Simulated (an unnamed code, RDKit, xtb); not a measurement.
# Isomers of C5H7NSSi, a sample narrowed down, part 2 of 2

A sample of isomers of C5H7NSSi is drawn. Aim: find which of them has the lowest free energy at 298.15 K, then its properties. The sample is small against all isomers, and the most stable one of this formula need not be in it.

xtb, the unnamed code and PySCF; isolated molecules. The steps go on from the part before.

## Step 9: Energies at the top level

Single points at CCSD(T)/def2-SVP + MP2/def2-TZVPP - MP2/def2-SVP on the refined geometries decide the order.

c024b, CCSD(T)/def2-SVP:

File input.yaml:

```yaml
basis:
  gaussian:
    orbitals: def2-SVP
crystal:
  periodic: [false, false, false]
  atoms:
    - symbol: C
      position_ang: [1.300713, -2.326188, -3.631322]
    - symbol: C
      position_ang: [0.031569, -1.093299, -0.823458]
    - symbol: C
      position_ang: [-0.989399, -0.162707, -0.850722]
    - symbol: C
      position_ang: [-0.589134, 1.136846, -0.440051]
    - symbol: C
      position_ang: [0.740968, 1.189719, -0.108247]
    - symbol: "N"
      position_ang: [0.697698, -3.182607, -2.927875]
    - symbol: S
      position_ang: [1.493382, -0.337916, -0.292125]
    - symbol: Si
      position_ang: [-0.046518, -2.878945, -1.365585]
    - symbol: H
      position_ang: [1.437904, -1.260664, -3.345341]
    - symbol: H
      position_ang: [1.739969, -2.613089, -4.605679]
    - symbol: H
      position_ang: [-1.485167, -3.251186, -1.469210]
    - symbol: H
      position_ang: [0.653290, -3.759584, -0.388401]
    - symbol: H
      position_ang: [-2.007280, -0.414151, -1.156262]
    - symbol: H
      position_ang: [-1.256246, 1.998519, -0.388349]
    - symbol: H
      position_ang: [1.312626, 2.049517, 0.240200]
correlation:
  method: ccsd_t
  frozen_orbitals: {S: 5, "N": 1, C: 1, Si: 5, H: 0}
```

Run with:

```console
$ dft run input.yaml --threads 4 --pin off --max-ram 7830MiB --events-out events.jsonl --progress --plain --runs-dir runs
```

Log (excerpt; [...] marks lines left out):

```text
Warning: RAYON_NUM_THREADS=4 ignored (pool sized by the plan → 4); use --threads N
Functional definition: HF
  name "HF"
[...]
1560 factors; integrals over basis functions are off by at most 1.4e-3 eV
[...]
mean field -25412.83921428 eV, -933.9046156838 hartree, gradient 3.0e-6 eV, S^2 0.000000; 0 other end points of the search recorded, 0 dependent functions left out; unrestricted orbitals would lower it
16 core orbitals not correlated: weight in the atoms' cores, before any rotation towards them, 1.000 or more for the frozen orbitals, at most 0.000 for the correlated occupied ones
reference -25412.83921428 eV, -933.9046156838 hartree; 21, 21 occupied and 118, 118 virtual orbitals, 1560 factors
second order -28.37538881 eV of doubles, -0.00000000 eV of singles
cycle   1  -28.88252099 eV  change   -5.1e-1 eV  update   1.4e-1
[...]
cycle  10  -29.98855134 eV  change    1.6e-5 eV  update   3.3e-5
perturbative correction -1.27785511 eV, -0.0469603093 hartree
Total energy: -25444.10562074 eV, -935.0536349278 hartree
```

Run time: 39 s. Hardware: 4 threads of Arm Neoverse V1, shared host; peak memory 1.4 GiB.

## Step 10: c024b at MP2/def2-TZVPP

File input.yaml:

```yaml
crystal:
  periodic: [false, false, false]
  atoms:
    - {symbol: C, position_ang: [1.300713, -2.326188, -3.631322]}
    - {symbol: C, position_ang: [0.031569, -1.093299, -0.823458]}
    - {symbol: C, position_ang: [-0.989399, -0.162707, -0.850722]}
    - {symbol: C, position_ang: [-0.589134, 1.136846, -0.440051]}
    - {symbol: C, position_ang: [0.740968, 1.189719, -0.108247]}
    - {symbol: "N", position_ang: [0.697698, -3.182607, -2.927875]}
    - {symbol: S, position_ang: [1.493382, -0.337916, -0.292125]}
    - {symbol: Si, position_ang: [-0.046518, -2.878945, -1.365585]}
    - {symbol: H, position_ang: [1.437904, -1.260664, -3.345341]}
    - {symbol: H, position_ang: [1.739969, -2.613089, -4.605679]}
    - {symbol: H, position_ang: [-1.485167, -3.251186, -1.469210]}
    - {symbol: H, position_ang: [0.653290, -3.759584, -0.388401]}
    - {symbol: H, position_ang: [-2.007280, -0.414151, -1.156262]}
    - {symbol: H, position_ang: [-1.256246, 1.998519, -0.388349]}
    - {symbol: H, position_ang: [1.312626, 2.049517, 0.240200]}
basis:
  gaussian:
    orbitals: def2-TZVPP
correlation:
  method: mp2
  frozen_orbitals: {S: 5, "N": 1, C: 1, Si: 5, H: 0}
```

Run with:

```console
$ dft run input.yaml --threads 4 --pin off --max-ram 7830MiB --events-out events.jsonl --progress --plain --runs-dir runs
```

Log:

```text
Warning: RAYON_NUM_THREADS=4 ignored (pool sized by the plan → 4); use --threads N
[... 2 set-up lines as earlier in the session ...]
  exchange = exact_x
  correlation = 0
2187 factors; integrals over basis functions are off by at most 9.9e-4 eV
mean field evaluation 1: about -25420.5185 eV, gradient 4.6e1 eV
mean field evaluation 2: about -25421.0719 eV, gradient 4.6e1 eV
mean field evaluation 4: about -25426.9635 eV, gradient 6.3e0 eV
mean field evaluation 8: about -25427.1230 eV, gradient 5.2e-1 eV
mean field evaluation 16: about -25427.1259 eV, gradient 1.7e-6 eV
mean field -25427.12588116 eV, -934.4296410078 hartree, gradient 1.7e-6 eV, S^2 0.000000; 0 other end points of the search recorded, 0 dependent functions left out; unrestricted orbitals would lower it
16 core orbitals not correlated: weight in the atoms' cores, before any rotation towards them, 1.000 or more for the frozen orbitals, at most 0.000 for the correlated occupied ones
reference -25427.12588116 eV, -934.4296410078 hartree; 21, 21 occupied and 331, 331 virtual orbitals, 2187 factors
second order -35.03416844 eV of doubles, -0.00000000 eV of singles
Total energy: -25462.16004960 eV, -935.7171229509 hartree
```

Run time: 13 s. Hardware: 4 threads of Arm Neoverse V1, shared host; peak memory 1.4 GiB.

## Step 11: c182a at CCSD(T)/def2-SVP

File input.yaml:

```yaml
crystal:
  periodic: [false, false, false]
  atoms:
    - {symbol: C, position_ang: [-1.181574, 2.220386, 1.349035]}
    - {symbol: C, position_ang: [-1.114164, 0.948617, 0.939880]}
    - {symbol: C, position_ang: [-2.171165, -0.627976, -1.463339]}
    - {symbol: C, position_ang: [-1.070855, -1.735822, -3.027379]}
    - {symbol: C, position_ang: [-1.992921, -1.128622, -3.841228]}
    - {symbol: "N", position_ang: [-1.180373, -1.447898, -1.702247]}
    - {symbol: S, position_ang: [-3.038311, -0.155506, -2.898462]}
    - {symbol: Si, position_ang: [-2.572297, 0.002503, 0.265220]}
    - {symbol: H, position_ang: [-2.116803, 2.791116, 1.316363]}
    - {symbol: H, position_ang: [-0.305604, 2.753803, 1.735195]}
    - {symbol: H, position_ang: [-0.148031, 0.429428, 0.988762]}
    - {symbol: H, position_ang: [-3.760250, 0.904603, 0.172415]}
    - {symbol: H, position_ang: [-2.900041, -1.177853, 1.119090]}
    - {symbol: H, position_ang: [-0.286657, -2.411328, -3.374631]}
    - {symbol: H, position_ang: [-2.099875, -1.211283, -4.921614]}
basis:
  gaussian:
    orbitals: def2-SVP
correlation:
  method: ccsd_t
  frozen_orbitals: {S: 5, "N": 1, C: 1, Si: 5, H: 0}
```

Run with:

```console
$ dft run input.yaml --threads 4 --pin off --max-ram 7830MiB --events-out events.jsonl --progress --plain --runs-dir runs
```

Log (excerpt; [...] marks lines left out):

```text
Warning: RAYON_NUM_THREADS=4 ignored (pool sized by the plan → 4); use --threads N
[... 2 set-up lines as earlier in the session ...]
[...]
1563 factors; integrals over basis functions are off by at most 1.3e-3 eV
[...]
mean field -25412.34373156 eV, -933.8864070297 hartree, gradient 1.2e-6 eV, S^2 0.000000; 0 other end points of the search recorded, 0 dependent functions left out; unrestricted orbitals would lower it
16 core orbitals not correlated: weight in the atoms' cores, before any rotation towards them, 1.000 or more for the frozen orbitals, at most 0.000 for the correlated occupied ones
reference -25412.34373156 eV, -933.8864070297 hartree; 21, 21 occupied and 118, 118 virtual orbitals, 1563 factors
second order -28.43254167 eV of doubles, -0.00000000 eV of singles
cycle   1  -28.93435156 eV  change   -5.0e-1 eV  update   1.4e-1
[...]
cycle  10  -30.06974191 eV  change    4.1e-5 eV  update   2.6e-5
perturbative correction -1.30249755 eV, -0.0478659021 hartree
Total energy: -25443.71597103 eV, -935.0393155652 hartree
```

Run time: 39 s. Hardware: 4 threads of Arm Neoverse V1, shared host; peak memory 1.4 GiB.

For c024b, c182a, c478b the log finds that unrestricted Hartree-Fock orbitals lie lower, a sign to watch the closed-shell reference there.

## Step 12: Free energies and the winner

Energies in kcal/mol from c024b; G adds the thermal terms to the CCSD(T)/def2-SVP + MP2/def2-TZVPP - MP2/def2-SVP energy. The columns left of the relaxed level are at the tight-binding geometries.

| label | SMILES | spin | GFN2-xTB | HF/STO-3G | r2SCAN-D4/def2-SVP | PBE0-D3(BJ)/def2-SVP | HF/def2-SVP | MP2/def2-SVP | CCSD(T)/def2-SVP + MP2/def2-TZVPP - MP2/def2-SVP | G | share at equilibrium | T1 |
| --- | --- | --- | --- | --- | --- | --- | --- | --- | --- | --- | --- | --- |
| c024b | C=N[SiH2]c1cccs1 | singlet | 0.0 | 0.0 | 0.0 | 0.0 | 0.0 | 0.0 | 0.0 | 0.0 | 100.0 % | 0.014 |
| c182a | C=C[SiH2]c1nccs1 | singlet | 10.6 | 2.0 | 8.8 | 9.3 | 11.4 | 10.1 | 11.2 | 10.8 | < 0.1 % | 0.014 |
| c478b | c1csc([C@@H]2C[SiH2]2)n1 | singlet | 5.3 | 14.5 | 12.8 | 12.9 | 27.0 | 17.3 | 23.1 | 25.2 | < 0.1 % | 0.014 |

Lowest found: c024b, `C=N[SiH2]c1cccs1`, a singlet. Bond lengths: C2–C3 1.382 Å, C3–C4 1.420 Å, C4–C5 1.372 Å, C1–N6 1.262 Å, C2–S7 1.729 Å, C5–S7 1.713 Å, C2–Si8 1.868 Å, N6–Si8 1.757 Å, C1–H9 1.112 Å, C1–H10 1.107 Å, Si8–H11 1.490 Å, Si8–H12 1.490 Å, C3–H13 1.092 Å, C4–H14 1.091 Å, C5–H15 1.090 Å. Some angles: C2–C3–C4 113.7°, C3–C2–S7 109.7°, C3–C2–Si8 127.4°, S7–C2–Si8 122.8°, C3–C4–C5 112.2°, C4–C5–S7 111.4°, C1–N6–Si8 125.5°, C2–S7–C5 92.9°, C2–Si8–N6 113.9°, C2–C3–H13 122.6°.

```xyz
15

C     1.3007   -2.3262   -3.6313
C     0.0316   -1.0933   -0.8235
C    -0.9894   -0.1627   -0.8507
C    -0.5891    1.1368   -0.4401
C     0.7410    1.1897   -0.1082
N     0.6977   -3.1826   -2.9279
S     1.4934   -0.3379   -0.2921
Si   -0.0465   -2.8789   -1.3656
H     1.4379   -1.2607   -3.3453
H     1.7400   -2.6131   -4.6057
H    -1.4852   -3.2512   -1.4692
H     0.6533   -3.7596   -0.3884
H    -2.0073   -0.4142   -1.1563
H    -1.2562    1.9985   -0.3883
H     1.3126    2.0495    0.2402
```

## Step 13: Summary of results

The summary covers parts 1 to 2.

| quantity | value |
| --- | --- |
| lowest structure found | C=N[SiH2]c1cccs1, singlet |
| next finalist | C=C[SiH2]c1nccs1, singlet, 10.8 kcal/mol higher in G |
| share at equilibrium, among the finalists | 100.0 % |
| funnel | 26 starts, 25 minima at GFN2-xTB, 12 screening runs, 5 relaxed, 3 ranked |

In words: `C=N[SiH2]c1cccs1` comes out lowest. Among the finalists first place is clear (10.8 kcal/mol); structures outside the list aren't covered. r2SCAN-D4/def2-SVP, PBE0-D3(BJ)/def2-SVP, HF/def2-SVP and MP2/def2-SVP already put its bonding pattern lowest among the structures in one piece; GFN2-xTB favours the singlet C=Cc1sncc1[SiH3] (c744b, not a finalist); HF/STO-3G favours the singlet N#CC1=C(S[SiH3])CC1 (c293a, not a finalist). One minimum inside the window was never screened. The search is not exhaustive (a finite list of starts, one conformer a finalist), so a lower isomer can't be ruled out. Only 12 drawn patterns were tried, so whole families of isomers are missing, and the result ranks this sample alone.
